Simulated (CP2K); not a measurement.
**BH3O3 (boric acid) at SCS-MP2/ccGRB-D (density fitting, core potential, ngrids 4, wfc cutoff 200 Ry)**

Aim: the energy change on altering one bond length of BH3O3 (boric acid) at SCS-MP2/ccGRB-D (density fitting, core potential, ngrids 4, wfc cutoff 200 Ry), from 2 runs. 

The calculation is run with CP2K 2026.2.

1 further run of the same task is left out (set aside as unsound or not needed).

**1. The structure to begin with**

BH3O3: 7 atoms, total charge 0, spin state singlet. As SMILES, `OB(O)O`. The shape is that of a PBE0-D4/def2-TZVP optimisation. This is a higher conformer, about 20 kJ/mol above the lowest found by a separate search.

Bond lengths: O1–B2 1.367 Å, B2–O3 1.360 Å, B2–O4 1.376 Å, O1–H5 0.957 Å, O3–H6 0.959 Å, O4–H7 0.957 Å. Angles: O1–B2–O3 116.5°, O1–B2–O4 125.2°, O3–B2–O4 118.3°, B2–O1–H5 115.3°, B2–O3–H6 111.6°, B2–O4–H7 115.8°.

**2. The energy at SCS-MP2/ccGRB-D (density fitting, core potential, ngrids 4, wfc cutoff 200 Ry)**

Input file molecule.xyz:

```xyz
7

O     -1.109700     0.802600     0.321900
B     -0.012200    -0.006800     0.228700
O      0.501200    -0.469300     1.400100
O      0.600700    -0.381300    -0.945400
H     -1.457400     1.118600    -0.511500
H      1.266800    -1.028200     1.254500
H      0.210500    -0.035700    -1.748300
```

Input file mol.inp:

```
&GLOBAL
 PROJECT mol
 RUN_TYPE ENERGY
 PRINT_LEVEL MEDIUM
&END GLOBAL
&FORCE_EVAL
 METHOD QS
 &DFT
  BASIS_SET_FILE_NAME BASIS_ccGRB_UZH
  POTENTIAL_FILE_NAME POTENTIAL_UZH
  AUTO_BASIS RI_AUX MEDIUM
  CHARGE 0
  MULTIPLICITY 1
  &QS
   METHOD GPW
   EPS_DEFAULT 1.0E-10
  &END QS
  &MGRID
   CUTOFF 400
   REL_CUTOFF 60
   NGRIDS 4
  &END MGRID
  &POISSON
   PERIODIC NONE
   POISSON_SOLVER WAVELET
  &END POISSON
  &SCF
   SCF_GUESS ATOMIC
   EPS_SCF 1.0E-07
   MAX_SCF 50
   &OT ON
    MINIMIZER CG
    PRECONDITIONER FULL_ALL
   &END OT
   &OUTER_SCF
    EPS_SCF 1.0E-07
    MAX_SCF 10
   &END OUTER_SCF
  &END SCF
  &XC
   &XC_FUNCTIONAL NONE
   &END XC_FUNCTIONAL
   &HF
    FRACTION 1
    &SCREENING
     EPS_SCHWARZ 1.0E-09
     SCREEN_ON_INITIAL_P F
    &END SCREENING
    &INTERACTION_POTENTIAL
     POTENTIAL_TYPE COULOMB
    &END INTERACTION_POTENTIAL
    &MEMORY
     MAX_MEMORY 1050
    &END MEMORY
   &END HF
   &WF_CORRELATION
    &RI_MP2
    &END RI_MP2
    SCALE_S 1.2
    SCALE_T 0.333333
    MEMORY 900
    &INTEGRALS
     ERI_METHOD GPW
     &WFC_GPW
      CUTOFF 200
      REL_CUTOFF 35
     &END WFC_GPW
    &END INTEGRALS
   &END WF_CORRELATION
  &END XC
  &PRINT
   &MOMENTS
    PERIODIC F
    REFERENCE COM
    MAX_MOMENT 1
   &END MOMENTS
   &MO_CUBES
    NLUMO 3
    NHOMO -1
    WRITE_CUBE F
   &END MO_CUBES
   &HIRSHFELD OFF
   &END HIRSHFELD
  &END PRINT
 &END DFT
 &SUBSYS
  &CELL
   ABC [angstrom] 10.1 10.1 10.1
   PERIODIC NONE
  &END CELL
  &TOPOLOGY
   COORD_FILE_NAME molecule.xyz
   COORD_FILE_FORMAT XYZ
   &CENTER_COORDINATES
   &END CENTER_COORDINATES
  &END TOPOLOGY
  &KIND O
   BASIS_SET ccGRB-D-q6
   POTENTIAL GTH-PBE0-q6
  &END KIND
  &KIND B
   BASIS_SET ccGRB-D-q3
   POTENTIAL GTH-PBE0-q3
  &END KIND
  &KIND H
   BASIS_SET ccGRB-D-q1
   POTENTIAL GTH-PBE0-q1
  &END KIND
 &END SUBSYS
&END FORCE_EVAL
```

Run with:

```
$ OMP_NUM_THREADS=1 cp2k.psmp -i mol.inp -o mol.out
```

Log:

```text
CP2K| version string:                                       CP2K version 2026.2
[...]
 GLOBAL| Method name                                                        CP2K
[...]
 GLOBAL| Run type                                                         ENERGY
[...]
 DFT| Spin restricted Kohn-Sham (RKS) calculation                            RKS
 DFT| Multiplicity                                                             1
[...]
 DFT| Charge                                                                   0
[...]
 QS| Method:                                                                 GPW
[...]
 QS| Density cutoff [a.u.]:                                                200.0
[...]
 QS| Relative density cutoff [a.u.]:                                        30.0
[...]
                             - Atoms:                                          7
[...]
                             - Spherical basis functions:                     67
[...]
 Number of electrons:                                                         24
[...]
     1 OT CG       0.15E+00    1.9     0.22470490       -48.4190734294 -4.84E+01
[...]
    31 OT CG       0.68E-01    0.7     0.00000006       -51.8028009209 -7.67E-13
  *** SCF run converged in    31 steps ***
[...]
  Overlap energy of the core charge distribution:               0.00000097924352
  Self energy of the core charge distribution:               -134.04096278091149
  Core Hamiltonian energy:                                     39.27819372402103
  Hartree energy:                                              54.84659953009090
  Exchange-correlation energy:                                  0.00000000000000
  Hartree-Fock Exchange energy:                               -11.88663237332291
  Total energy:                                               -51.80280092087895
[...]
                     Mulliken Population Analysis
 #  Atom  Element  Kind  Atomic population                           Net charge
       1     O        1          6.189328                             -0.189328
       2     B        2          2.897321                              0.102679
       3     O        1          6.188160                             -0.188160
       4     O        1          6.213661                             -0.213661
       5     H        3          0.845808                              0.154192
       6     H        3          0.835140                              0.164860
       7     H        3          0.830582                              0.169418
 # Total charge                             24.000000                 -0.000000
[...]
  Dipole moment [Debye]
    X= -0.2758172E-02 Y=  0.2251289E+00 Z= -0.3225552E+01  Total=      3.2333997
[...]
 HOMO - LUMO gap [eV] :   16.990130
[...]
 *** WARNING in pw/ps_wavelet_methods.F:234 :: Density non-zero on the ***
 *** edges of the unit cell: wrong results in WAVELET solver           ***
[...]
 ENERGY| Total FORCE_EVAL ( QS ) energy [hartree]            -52.394494263187994
[...]
```

Run time: 2.7 min. Hardware: 1 thread of Arm Neoverse V2, shared host; peak memory 0.76 GiB.

**3. The distorted shape at the same level**

Input file molecule.xyz:

```xyz
7

O     -1.070674     0.768034     0.402203
B      0.026826    -0.041366     0.309003
O      0.540226    -0.503866     1.480403
O      0.639726    -0.415866    -0.865097
H     -1.418374     1.084034    -0.431197
H      1.305826    -1.062766     1.334803
H      0.210500    -0.035700    -1.748300
```

Input file job.inp:

```
&GLOBAL
  PROJECT job
  RUN_TYPE ENERGY
  PRINT_LEVEL MEDIUM
&END GLOBAL

&FORCE_EVAL
  METHOD QUICKSTEP
  &DFT
    BASIS_SET_FILE_NAME BASIS_ccGRB_UZH
    POTENTIAL_FILE_NAME POTENTIAL_UZH
    AUTO_BASIS RI_AUX MEDIUM
    CHARGE 0
    MULTIPLICITY 1
    &QS
      METHOD GPW
      EPS_DEFAULT 1.0E-10
    &END QS
    &MGRID
      CUTOFF 400
      REL_CUTOFF 60
      NGRIDS 4
    &END MGRID
    &POISSON
      PERIODIC NONE
      POISSON_SOLVER WAVELET
    &END POISSON
    &SCF
      SCF_GUESS ATOMIC
      EPS_SCF 1.0E-07
      MAX_SCF 50
      &OT ON
        MINIMIZER CG
        PRECONDITIONER FULL_ALL
      &END OT
      &OUTER_SCF
        EPS_SCF 1.0E-07
        MAX_SCF 10
      &END OUTER_SCF
    &END SCF
    &XC
      &XC_FUNCTIONAL NONE
      &END XC_FUNCTIONAL
      &HF
        FRACTION 1
        &SCREENING
          EPS_SCHWARZ 1.0E-09
          SCREEN_ON_INITIAL_P F
        &END SCREENING
        &INTERACTION_POTENTIAL
          POTENTIAL_TYPE COULOMB
        &END INTERACTION_POTENTIAL
        &MEMORY
          MAX_MEMORY 1050
        &END MEMORY
      &END HF
      &WF_CORRELATION
        &RI_MP2
        &END RI_MP2
        SCALE_S 1.2
        SCALE_T 0.333333
        MEMORY 900
        &INTEGRALS
          ERI_METHOD GPW
          &WFC_GPW
            CUTOFF 200
            REL_CUTOFF 35
          &END WFC_GPW
        &END INTEGRALS
      &END WF_CORRELATION
    &END XC
    &PRINT
      &MOMENTS
        PERIODIC F
        REFERENCE COM
        MAX_MOMENT 1
      &END MOMENTS
      &MO_CUBES
        NLUMO 3
        NHOMO -1
        WRITE_CUBE F
      &END MO_CUBES
      &HIRSHFELD OFF
      &END HIRSHFELD
    &END PRINT
  &END DFT
  &SUBSYS
    &CELL
      ABC [angstrom] 10.2 10.2 10.2
      PERIODIC NONE
    &END CELL
    &TOPOLOGY
      COORD_FILE_NAME molecule.xyz
      COORD_FILE_FORMAT XYZ
      &CENTER_COORDINATES
      &END CENTER_COORDINATES
    &END TOPOLOGY
    &KIND O
      BASIS_SET ccGRB-D-q6
      POTENTIAL GTH-PBE0-q6
    &END KIND
    &KIND B
      BASIS_SET ccGRB-D-q3
      POTENTIAL GTH-PBE0-q3
    &END KIND
    &KIND H
      BASIS_SET ccGRB-D-q1
      POTENTIAL GTH-PBE0-q1
    &END KIND
  &END SUBSYS
&END FORCE_EVAL
```

Run with:

```
$ OMP_NUM_THREADS=1 cp2k.psmp job.inp > job.out
```

Log:

```text
CP2K| version string:                                       CP2K version 2026.2
[...]
 GLOBAL| Method name                                                        CP2K
[...]
 GLOBAL| Run type                                                         ENERGY
[...]
 DFT| Spin restricted Kohn-Sham (RKS) calculation                            RKS
 DFT| Multiplicity                                                             1
[...]
 DFT| Charge                                                                   0
[...]
 QS| Method:                                                                 GPW
[...]
 QS| Density cutoff [a.u.]:                                                200.0
[...]
 QS| Relative density cutoff [a.u.]:                                        30.0
[...]
                             - Atoms:                                          7
[...]
                             - Spherical basis functions:                     67
[...]
 Number of electrons:                                                         24
[...]
     1 OT CG       0.15E+00    1.9     0.21838626       -48.4985352089 -4.85E+01
[...]
    30 OT CG       0.11E+00    0.7     0.00000006       -51.7953520921 -4.12E-13
  *** SCF run converged in    30 steps ***
[...]
  Overlap energy of the core charge distribution:               0.00000093832730
  Self energy of the core charge distribution:               -134.04096278091149
  Core Hamiltonian energy:                                     39.13879617408956
  Hartree energy:                                              54.94837660502618
  Exchange-correlation energy:                                  0.00000000000000
  Hartree-Fock Exchange energy:                               -11.84156302862870
  Total energy:                                               -51.79535209209715
[...]
                     Mulliken Population Analysis
 #  Atom  Element  Kind  Atomic population                           Net charge
       1     O        1          6.190398                             -0.190398
       2     B        2          2.894145                              0.105855
       3     O        1          6.187744                             -0.187744
       4     O        1          6.250692                             -0.250692
       5     H        3          0.846654                              0.153346
       6     H        3          0.835018                              0.164982
       7     H        3          0.795351                              0.204649
 # Total charge                             24.000000                 -0.000000
[...]
  Dipole moment [Debye]
    X= -0.3305195E-01 Y=  0.2544611E+00 Z= -0.3323994E+01  Total=      3.3338838
[...]
 HOMO - LUMO gap [eV] :   16.734754
[...]
 *** WARNING in pw/ps_wavelet_methods.F:234 :: Density non-zero on the ***
 *** edges of the unit cell: wrong results in WAVELET solver           ***
[...]
 ENERGY| Total FORCE_EVAL ( QS ) energy [hartree]            -52.391074325380266
[...]
```

Run time: 2.8 min. Hardware: 1 thread of Arm Neoverse V2, shared host; peak memory 0.76 GiB.

**4. Outcome**

At SCS-MP2/ccGRB-D (density fitting, core potential, ngrids 4, wfc cutoff 200 Ry):

| quantity | value |
| --- | --- |
| first shape: total energy | -52.39449 Eh |
| first shape: dipole moment (of the density that the program reports) | 3.23 D |
| first shape: HOMO energy (Hartree–Fock orbitals) | -13.51 eV |
| first shape: LUMO energy (Hartree–Fock orbitals) | 3.48 eV |
| first shape: HOMO–LUMO gap (Hartree–Fock orbitals) | 16.99 eV |
| first shape: correlation energy | -591.7 mEh |
| distorted shape: total energy | -52.39107 Eh |
| distorted shape: dipole moment (of the density that the program reports) | 3.33 D |
| distorted shape: HOMO energy (Hartree–Fock orbitals) | -13.48 eV |
| distorted shape: LUMO energy (Hartree–Fock orbitals) | 3.25 eV |
| distorted shape: HOMO–LUMO gap (Hartree–Fock orbitals) | 16.73 eV |
| distorted shape: correlation energy | -595.7 mEh |
| energy change with the O4–H7 bond stretched from 0.957 to 1.053 Å | 0.093 eV |

What this shows: With the O4–H7 bond stretched from 0.957 to 1.053 Å the energy rises by 0.09 eV (9.0 kJ/mol). The first shape isn't relaxed at this level, so the change isn't measured from a minimum.
